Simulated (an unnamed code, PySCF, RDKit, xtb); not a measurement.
**GaNH3Cl3: ranking a sample of isomers**

A sample of isomers of GaNH3Cl3 is drawn. Aim: find which of them has the lowest free energy at 298.15 K, then its properties. The sample is small against all isomers, and the most stable one of this formula need not be in it. One structure proposed beforehand is put among the starts (marked given), to see whether the search confirms or beats it.

Plan: many cheap relaxations first (GFN2-xTB), then density-functional screening, relaxation at PBE0-D4/def2-SVP, vibrations (at GFN2-xTB) and a final energy. The numbers are computed, not measured.

## Step 1: Candidates

Isomers were drawn by moving bonds and hydrogen atoms under normal valences; this is a sample, not all of them. O–O, O–halogen and N–halogen bonds and N–N–N chains are not drawn. That gives 1 candidate.

```csv
label,SMILES,spin
c020,[NH3+][Ga-]([Cl])([Cl])[Cl],singlet
```

Candidates are built by distance geometry, with a force field where one applies, in up to four conformers (letters a to d).

## Step 2: Search with GFN2-xTB

All 2 starts are relaxed the same way. One of them, c020a (given structure), in full:

start.xyz

```xyz
8
c020a
Cl     2.196400    -1.228200    -0.470900
Cl    -0.296000     0.101600    -2.569300
Cl     1.284200     2.224200    -0.209700
Ga     0.543700     0.185800    -0.566400
N     -0.707600    -0.313900     0.766300
H     -0.327900    -0.208800     1.704600
H     -1.530100     0.402000     0.712800
H     -1.070500    -1.219800     0.576800
```

Command:

```sh
$ xtb start.xyz --gfn 2 --opt
```

What it wrote (excerpt; [...] marks lines left out):

```text
* xtb version 6.7.1
[...]
          :  # basis functions                  47          :
[...]
          :  # electrons                        32          :
[...]
          :  Hamiltonian                  GFN2-xTB          :
[...]
          :  net charge                          0          :
          :  unpaired electrons                  0          :
[...]
   *** convergence criteria satisfied after 15 iterations ***
[...]
   *** GEOMETRY OPTIMIZATION CONVERGED AFTER 9 ITERATIONS ***
[...]
   *** convergence criteria satisfied after 3 iterations ***
[...]
         ::                     SUMMARY                     ::
         :::::::::::::::::::::::::::::::::::::::::::::::::::::
         :: total energy             -19.506752660110 Eh    ::
         :: gradient norm              0.000350056309 Eh/a0 ::
         :: HOMO-LUMO gap              5.360773559182 eV    ::
         ::.................................................::
         :: SCC energy               -19.571274811717 Eh    ::
         :: -> isotropic ES            0.029020401593 Eh    ::
         :: -> anisotropic ES          0.000722258119 Eh    ::
         :: -> anisotropic XC          0.002151805864 Eh    ::
         :: -> dispersion             -0.007010930054 Eh    ::
         :: repulsion energy           0.064522151606 Eh    ::
         :: add. restraining           0.000000000000 Eh    ::
         :: total charge               0.000000000000 e     ::
         :::::::::::::::::::::::::::::::::::::::::::::::::::::
[...]
        16        2.0000           -0.4261266             -11.5955 (HOMO)
        17                         -0.2291218              -6.2347 (LUMO)
[...]
     #   Z          covCN         q      C6AA      α(0)
     1  17          0.793    -0.086   101.688    15.426
     2  17          0.793    -0.085   101.672    15.425
     3  17          0.793    -0.085   101.671    15.425
     4  31          2.989    -0.132   222.282    33.435
     5   7          3.190    -0.275    27.103     7.732
     6   1          0.860     0.221     1.005     1.570
     7   1          0.860     0.221     1.005     1.571
     8   1          0.860     0.221     1.005     1.570
[...]
     #   Z sym  total        # sym  WBO       # sym  WBO       # sym  WBO
 ---------------------------------------------------------------------------
     1  17      1.518 --     4      1.240     2      0.113     3      0.113
     2  17      1.519 --     4      1.240     1      0.113     3      0.113
     3  17      1.519 --     4      1.241     1      0.113     2      0.113
     4  31      4.245 --     3      1.241     2      1.240     1      1.240
                             5      0.464
     5   7      3.401 --     7      0.929     6      0.928     8      0.928
                             4      0.464
     6   1      0.951 --     5      0.928
     7   1      0.951 --     5      0.929
     8   1      0.951 --     5      0.928
 ---------------------------------------------------------------------------
[...]
molecular dipole:
                 x           y           z       tot (Debye)
 q only:       -1.536      -0.537       1.550
   full:       -1.519      -0.533       1.534       5.651
molecular quadrupole (traceless):
[...]
          | TOTAL ENERGY              -19.506752660110 Eh   |
          | GRADIENT NORM               0.000350056309 Eh/α |
          | HOMO-LUMO GAP               5.360773559182 eV   |
           -------------------------------------------------
[...]
```

## Step 3: Distinct minima at GFN2-xTB

2 of the 2 relaxations converged; 1 ended on a minimum already found. 1 distinct structure remains:

```
label  start                 SMILES after     spin  energy (kcal/mol)
c020a  given  [NH3+][Ga-]([Cl])([Cl])[Cl]  singlet                0.0
```

## Step 4: Second filter: single points

A choice of the minima (the low ones first, few conformers of a pattern, up to a cap) and the lowest that fell apart get a single point at r2SCAN-D4/def2-SVP on the tight-binding geometry, and one at HF/STO-3G for comparison. The lowest singlets are also tried as triplets at the same geometry (label ending in t). The first, c020a:

input.yaml

```yaml
crystal:
  periodic: [false, false, false]
  atoms:
    - {symbol: Cl, position_ang: [2.183542, -1.260506, -0.387408]}
    - {symbol: Cl, position_ang: [-0.418601, 0.069455, -2.505552]}
    - {symbol: Cl, position_ang: [1.237404, 2.211333, -0.124638]}
    - {symbol: Ga, position_ang: [0.809336, 0.272798, -0.812709]}
    - {symbol: N, position_ang: [-0.749729, -0.274028, 0.761391]}
    - {symbol: H, position_ang: [-0.339426, -0.230103, 1.692329]}
    - {symbol: H, position_ang: [-1.535360, 0.372361, 0.720028]}
    - {symbol: H, position_ang: [-1.094966, -1.218409, 0.600761]}
basis:
  gaussian: {orbitals: def2-SVP}
magnetization: {spin_polarized: false, initial_magnetization: 0}
hamiltonian: {xc: {name: r2SCAN}, dispersion: d4}
scf: {lower_state_search: "off"}
output: {orbitals: {seedname: orbitals}}
```

Command:

```sh
$ dft run input.yaml --threads 2 --pin off --max-ram 5220MiB --events-out events.jsonl --progress --plain --runs-dir runs
```

What it wrote (excerpt; [...] marks lines left out):

```text
Warning: RAYON_NUM_THREADS=2 ignored (pool sized by the plan → 2); use --threads N
Functional definition: r2SCAN
  name "r2SCAN"
[...]
1286 factors; their error is unknown
[...]
mean field -91467.83138060 eV, -3361.3808041142 hartree, gradient 5.1e-7 eV, S^2 0.000000; 0 other end points of the search recorded, 0 dependent functions left out
reference -91467.83139110 eV, -3361.3808045000 hartree; 46, 46 occupied and 69, 69 virtual orbitals, 1286 factors
Total energy: -91467.89573388 eV, -3361.3831690536 hartree
Checks for a lower state left out: stability, starts, cluster_reference, orbital_swaps, neighbouring_geometries, increment
```

Run time: 2.9 s. Hardware: 2 threads of Arm Neoverse V2, shared host; peak memory 0.16 GiB.

Relative energies in kcal/mol, each column from its lowest structure that stays in one piece:

```csv
label,SMILES,spin,GFN2-xTB,HF/STO-3G,r2SCAN-D4/def2-SVP
c020a,[NH3+][Ga-]([Cl])([Cl])[Cl],singlet,0.0,0.0,0.0
c020at,[NH3+][Ga-]([Cl])([Cl])[Cl],triplet,–,–,151.5
```

## Step 5: Third filter: density-functional geometries

2 candidates are relaxed at PBE0-D4/def2-SVP (chosen among the lowest in one piece, with other spins of them). The first, c020a:

Changes to input.yaml since step 4:

```diff
@@ -12,6 +12,10 @@
 basis:
-  gaussian: {orbitals: def2-SVP}
-magnetization: {spin_polarized: false, initial_magnetization: 0}
-hamiltonian: {xc: {name: r2SCAN}, dispersion: d4}
-scf: {lower_state_search: "off"}
-output: {orbitals: {seedname: orbitals}}
+  gaussian:
+    orbitals: def2-SVP
+hamiltonian:
+  xc: pbe0
+  dispersion: d4
+relax:
+  f_tol: 0.006
+scf:
+  lower_state_search: off
```

Command:

```sh
$ dft run input.yaml --threads 2 --pin off --max-ram 5220MiB --events-out events.jsonl --progress --plain --runs-dir runs
```

What it wrote (excerpt; [...] marks lines left out):

```text
Warning: RAYON_NUM_THREADS=2 ignored (pool sized by the plan → 2); use --threads N
[...]
Functional definition: PBE0
  name "PBE0"
[...]
1162 factors; integrals over basis functions are off by at most 4.0e-4 eV
[...]
mean field -91450.17317497 eV, -3360.7318770262 hartree, gradient 3.9e-6 eV, S^2 0.000000; 0 other end points of the search recorded, 0 dependent functions left out
[...]
reference -91450.17320230 eV, -3360.7318780309 hartree; 46, 46 occupied and 69, 69 virtual orbitals, 1162 factors
relax step   1: F+E_penalty+E_count = -91450.40808989 eV  Δ(F+E_penalty+E_count) = +0.000e0 eV  max|allowed force component| = 9.872e-1 eV/Å  Δτ_max = 0.0000 Å  (13 SCF iters, accepted)
[...]
relax step   8: F+E_penalty+E_count = -91450.61123024 eV  Δ(F+E_penalty+E_count) = -4.160e-5 eV  max|allowed force component| = 1.522e-3 eV/Å  Δτ_max = 0.0091 Å  (12 SCF iters, accepted)
[...]
Total energy: -91450.64481572 eV, -3360.7492095043 hartree
Atom 0 at     1.991979    -1.499529    -0.601684 Å, force    -0.000256     0.000040     0.000573 eV/Å
Atom 1 at    -0.552517     0.412570    -2.458291 Å, force    -0.000545    -0.000090     0.000320 eV/Å
Atom 2 at     1.477022     2.075504     0.129037 Å, force    -0.000162    -0.000335     0.000524 eV/Å
Atom 3 at     0.708830     0.237273    -0.710986 Å, force     0.000934     0.000372    -0.001266 eV/Å
Atom 4 at    -0.703182    -0.257599     0.714719 Å, force    -0.000360    -0.000189     0.000205 eV/Å
Atom 5 at    -0.714831     0.444723     1.456538 Å, force     0.000128     0.000129    -0.000200 eV/Å
Atom 6 at    -1.630957    -0.303029     0.289440 Å, force     0.000084    -0.000053    -0.000037 eV/Å
Atom 7 at    -0.484143    -1.167012     1.125429 Å, force     0.000176     0.000127    -0.000119 eV/Å
Dipole moment:    -0.905458    -0.317277     0.914320 e Å
Checks for a lower state left out: stability, starts, cluster_reference, orbital_swaps, neighbouring_geometries, increment
```

Wall time 76 s (2 threads of Arm Neoverse V2, shared host); peak memory 0.27 GiB.

Energy change by step (eV): 0.0000, -0.1808, -0.1554, -0.1993, -0.2031, -0.2031, -0.1846, -0.2031, -0.2032, -0.2034, -0.2036, -0.2041, -0.2048, -0.1813, -0.2087, -0.2114, -0.2051, -0.2150, -0.2179, -0.2277, -0.2331, -0.2050, -0.2355, -0.2339, -0.2363, -0.2363, -0.2364, -0.2367.

After the run. Bond lengths: Cl1–Ga4 2.162 Å, Cl2–Ga4 2.162 Å, Cl3–Ga4 2.162 Å, Ga4–N5 2.067 Å, N5–H6 1.022 Å, N5–H7 1.022 Å, N5–H8 1.022 Å. Some angles: Cl1–Ga4–Cl2 116.9°, Cl1–Ga4–Cl3 116.9°, Cl1–Ga4–N5 100.3°, Cl2–Ga4–Cl3 116.9°, Cl2–Ga4–N5 100.3°, Cl3–Ga4–N5 100.3°, Ga4–N5–H6 110.1°, Ga4–N5–H7 110.1°, Ga4–N5–H8 110.1°, H6–N5–H7 108.8°.

## Step 6: Ranking at PBE0-D4/def2-SVP

```
 label     spin  r2SCAN-D4/def2-SVP (kcal/mol)  PBE0-D4/def2-SVP, relaxed (kcal/mol)     time                                      note
 c020a  singlet                            0.0                                   0.0     76 s                                          
c020at  triplet                          151.5                                  91.0  5.8 min  rearranged to [Cl].[NH3]->[Ga]([Cl])[Cl]
```

c020a: Bond lengths: Cl1–Ga4 2.162 Å, Cl2–Ga4 2.162 Å, Cl3–Ga4 2.162 Å, Ga4–N5 2.067 Å, N5–H6 1.022 Å, N5–H7 1.022 Å, N5–H8 1.022 Å. Some angles: Cl1–Ga4–Cl2 116.9°, Cl1–Ga4–Cl3 116.9°, Cl1–Ga4–N5 100.3°, Cl2–Ga4–Cl3 116.9°, Cl2–Ga4–N5 100.3°, Cl3–Ga4–N5 100.3°, Ga4–N5–H6 110.1°, Ga4–N5–H7 110.1°, Ga4–N5–H8 110.1°, H6–N5–H7 108.8°.

c020at: Bond lengths: Cl1–Ga4 2.196 Å, Cl3–Ga4 2.294 Å, Ga4–N5 2.091 Å, N5–H6 1.022 Å, N5–H7 1.033 Å, N5–H8 1.020 Å. Angles: Cl1–Ga4–Cl3 109.0°, Cl1–Ga4–N5 99.2°, Cl3–Ga4–N5 93.5°, Ga4–N5–H6 109.8°, Ga4–N5–H7 104.8°, Ga4–N5–H8 115.0°, H6–N5–H7 109.6°, H6–N5–H8 108.3°, H7–N5–H8 109.3°.

## Step 7: Vibrations and thermal terms

In this search the thermal terms come from GFN2-xTB at its own nearest minimum. The first, c020a:

start.xyz

```xyz
8
c020a
Cl     1.991979    -1.499529    -0.601684
Cl    -0.552517     0.412570    -2.458291
Cl     1.477022     2.075504     0.129037
Ga     0.708830     0.237273    -0.710986
N     -0.703182    -0.257599     0.714719
H     -0.714831     0.444723     1.456538
H     -1.630957    -0.303029     0.289440
H     -0.484143    -1.167012     1.125429
```

Command:

```sh
$ xtb start.xyz --gfn 2 --ohess tight
```

What it wrote (excerpt; [...] marks lines left out):

```text
* xtb version 6.7.1
[...]
          :  # basis functions                  47          :
[...]
          :  # electrons                        32          :
[...]
          :  Hamiltonian                  GFN2-xTB          :
[...]
          :  net charge                          0          :
          :  unpaired electrons                  0          :
[...]
   *** convergence criteria satisfied after 12 iterations ***
[...]
   *** GEOMETRY OPTIMIZATION CONVERGED AFTER 7 ITERATIONS ***
[...]
   *** convergence criteria satisfied after 3 iterations ***
[...]
         ::                     SUMMARY                     ::
         :::::::::::::::::::::::::::::::::::::::::::::::::::::
         :: total energy             -19.506299293116 Eh    ::
         :: gradient norm              0.000017607547 Eh/a0 ::
         :: HOMO-LUMO gap              5.349923916694 eV    ::
         ::.................................................::
         :: SCC energy               -19.570779703476 Eh    ::
         :: -> isotropic ES            0.029391344414 Eh    ::
         :: -> anisotropic ES          0.000401254603 Eh    ::
         :: -> anisotropic XC          0.002026255051 Eh    ::
         :: -> dispersion             -0.006994317497 Eh    ::
         :: repulsion energy           0.064480410361 Eh    ::
         :: add. restraining           0.000000000000 Eh    ::
         :: total charge               0.000000000000 e     ::
         :::::::::::::::::::::::::::::::::::::::::::::::::::::
[...]
        16        2.0000           -0.4266273             -11.6091 (HOMO)
        17                         -0.2300213              -6.2592 (LUMO)
[...]
     #   Z          covCN         q      C6AA      α(0)
     1  17          0.793    -0.086   101.712    15.428
     2  17          0.793    -0.086   101.712    15.428
     3  17          0.793    -0.086   101.712    15.428
     4  31          2.980    -0.125   222.109    33.422
     5   7          3.182    -0.278    27.171     7.742
     6   1          0.860     0.221     1.006     1.571
     7   1          0.860     0.221     1.006     1.571
     8   1          0.860     0.221     1.006     1.571
[...]
          | TOTAL ENERGY              -19.506299293118 Eh   |
          | TOTAL ENTHALPY            -19.458162542826 Eh   |
          | TOTAL FREE ENERGY         -19.502087870933 Eh   |
          | GRADIENT NORM               0.000017609266 Eh/α |
[...]
```

## Step 8: Zero-point energy and free-energy terms

As xtb prints them, at 298.15 K, with its own treatment of low modes:

| label | SMILES | spin | lowest mode (cm⁻¹) | zero-point (kcal/mol) | G − E (kcal/mol) |
| --- | --- | --- | --- | --- | --- |
| c020a | [NH3+][Ga-]([Cl])([Cl])[Cl] | singlet | 76i | 24.2 | 2.6 |
| c020at | [Cl].[NH3]->[Ga]([Cl])[Cl] | triplet | 34 | 23.6 | -0.2 |

c020a keeps an imaginary mode, so the thermal terms were not taken at a true minimum.

## Step 9: The final energy

Each finalist gets a single point at CCSD(T)/def2-SVP + MP2/def2-TZVPP - MP2/def2-SVP.

c020a, CCSD(T)/def2-SVP:

input.yaml

```yaml
crystal:
  periodic: [false, false, false]
  atoms:
    - {symbol: Cl, position_ang: [1.991979, -1.499529, -0.601684]}
    - {symbol: Cl, position_ang: [-0.552517, 0.412570, -2.458291]}
    - {symbol: Cl, position_ang: [1.477022, 2.075504, 0.129037]}
    - {symbol: Ga, position_ang: [0.708830, 0.237273, -0.710986]}
    - {symbol: "N", position_ang: [-0.703182, -0.257599, 0.714719]}
    - {symbol: H, position_ang: [-0.714831, 0.444723, 1.456538]}
    - {symbol: H, position_ang: [-1.630957, -0.303029, 0.289440]}
    - {symbol: H, position_ang: [-0.484143, -1.167012, 1.125429]}
basis:
  gaussian:
    orbitals: def2-SVP
correlation:
  method: ccsd_t
  frozen_orbitals: {H: 0, Ga: 9, Cl: 5, "N": 1}
total_charge: 0
```

Command:

```sh
$ dft run input.yaml --threads 2 --pin off --max-ram 5220MiB --events-out events.jsonl --progress --plain --runs-dir runs
```

What it wrote (excerpt; [...] marks lines left out):

```text
Warning: RAYON_NUM_THREADS=2 ignored (pool sized by the plan → 2); use --threads N
Functional definition: HF
  name "HF"
[...]
1098 factors; integrals over basis functions are off by at most 7.7e-4 eV
[...]
mean field -91360.98374329 eV, -3357.4542258668 hartree, gradient 1.6e-6 eV, S^2 0.000000; 0 other end points of the search recorded, 0 dependent functions left out
25 core orbitals not correlated: weight in the atoms' cores, before any rotation towards them, 1.000 or more for the frozen orbitals, at most 0.000 for the correlated occupied ones
reference -91360.98374329 eV, -3357.4542258668 hartree; 21, 21 occupied and 69, 69 virtual orbitals, 1098 factors
second order -21.39892865 eV of doubles, -0.00000000 eV of singles
cycle   1  -21.82803231 eV  change   -4.3e-1 eV  update   9.3e-2
[...]
cycle   8  -22.39556452 eV  change   -2.5e-5 eV  update   1.9e-5
perturbative correction -0.54232828 eV, -0.0199301966 hartree
Total energy: -91383.92163609 eV, -3358.2971778793 hartree
```

Run time: 15 s. Hardware: 2 threads of Arm Neoverse V2, shared host; peak memory 0.51 GiB.

## Step 10: c020a at MP2/def2-TZVPP

Changes to input.yaml since step 9:

```diff
@@ -7,3 +7,3 @@
     - {symbol: Ga, position_ang: [0.708830, 0.237273, -0.710986]}
-    - {symbol: "N", position_ang: [-0.703182, -0.257599, 0.714719]}
+    - {symbol: N, position_ang: [-0.703182, -0.257599, 0.714719]}
     - {symbol: H, position_ang: [-0.714831, 0.444723, 1.456538]}
@@ -13,6 +13,5 @@
   gaussian:
-    orbitals: def2-SVP
+    orbitals: def2-TZVPP
 correlation:
-  method: ccsd_t
+  method: mp2
   frozen_orbitals: {H: 0, Ga: 9, Cl: 5, "N": 1}
-total_charge: 0
```

Command:

```sh
$ dft run input.yaml --threads 2 --pin off --max-ram 5220MiB --events-out events.jsonl --progress --plain --runs-dir runs
```

What it wrote:

```text
Warning: RAYON_NUM_THREADS=2 ignored (pool sized by the plan → 2); use --threads N
Functional definition: HF
  name "HF"
  exchange = exact_x
  correlation = 0
1488 factors; integrals over basis functions are off by at most 1.2e-3 eV
mean field evaluation 1: about -91379.9023 eV, gradient 3.1e1 eV
mean field evaluation 2: about -91380.0396 eV, gradient 3.1e1 eV
mean field evaluation 4: about -91382.3459 eV, gradient 3.7e0 eV
mean field evaluation 8: about -91382.3822 eV, gradient 9.5e-2 eV
mean field -91382.38224616 eV, -3358.2406063429 hartree, gradient 1.7e-6 eV, S^2 0.000000; 0 other end points of the search recorded, 0 dependent functions left out
25 core orbitals not correlated: weight in the atoms' cores, before any rotation towards them, 1.000 or more for the frozen orbitals, at most 0.000 for the correlated occupied ones
reference -91382.38224616 eV, -3358.2406063429 hartree; 21, 21 occupied and 201, 201 virtual orbitals, 1488 factors
second order -27.58515019 eV of doubles, -0.00000000 eV of singles
Total energy: -91409.96739635 eV, -3359.2543419146 hartree
```

Wall time 8.4 s (2 threads of Arm Neoverse V2, shared host); peak memory 0.66 GiB.

## Step 11: c020at at CCSD(T)/def2-SVP

input.yaml

```yaml
crystal:
  periodic: [false, false, false]
  atoms:
    - {symbol: Cl, position_ang: [2.615382, -1.072609, 0.713921]}
    - {symbol: Cl, position_ang: [-1.465586, 1.641207, -1.627694]}
    - {symbol: Cl, position_ang: [1.083781, 1.814151, -0.925084]}
    - {symbol: Ga, position_ang: [1.092326, -0.473330, -0.750654]}
    - {symbol: N, position_ang: [-0.594134, -0.511950, 0.485223]}
    - {symbol: H, position_ang: [-0.334233, -0.234930, 1.433781]}
    - {symbol: H, position_ang: [-1.233220, 0.192068, 0.081036]}
    - {symbol: H, position_ang: [-1.072116, -1.411707, 0.533673]}
basis:
  gaussian: {orbitals: def2-SVP}
magnetization: {spin_polarized: true, initial_magnetization: 2}
scf: {omitted_lower_state_checks: [cluster_reference]}
correlation: {method: ccsd_t, frozen_orbitals: {H: 0, Ga: 9, Cl: 5, "N": 1}}
```

Command:

```sh
$ dft run input.yaml --threads 2 --pin off --max-ram 5220MiB --events-out events.jsonl --progress --plain --runs-dir runs
```

What it wrote (excerpt; [...] marks lines left out):

```text
Warning: RAYON_NUM_THREADS=2 ignored (pool sized by the plan → 2); use --threads N
Functional definition: HF
  name "HF"
[...]
1099 factors; integrals over basis functions are off by at most 1.1e-3 eV
[...]
mean field -91357.12302312 eV, -3357.3123470177 hartree, gradient 2.3e-6 eV, S^2 2.012362; 4 other end points of the search recorded, 0 dependent functions left out
25 core orbitals not correlated: weight in the atoms' cores, before any rotation towards them, 1.000 or more for the frozen orbitals, at most 0.000 for the correlated occupied ones
reference -91357.12302312 eV, -3357.3123470177 hartree; 22, 20 occupied and 68, 70 virtual orbitals, 1099 factors
second order -20.77313744 eV of doubles, -0.00000000 eV of singles
cycle   1  -21.29962424 eV  change   -5.3e-1 eV  update   1.0e-1
[...]
cycle  13  -21.94073147 eV  change   -4.3e-5 eV  update   4.2e-5
perturbative correction -0.54452360 eV, -0.0200108730 hartree
Total energy: -91379.60827818 eV, -3358.1386649002 hartree
Checks for a lower state left out: cluster_reference
```

Run time: 71 s. Hardware: 2 threads of Arm Neoverse V2, shared host; peak memory 1.1 GiB.

(Continued in part 2 of 2.)
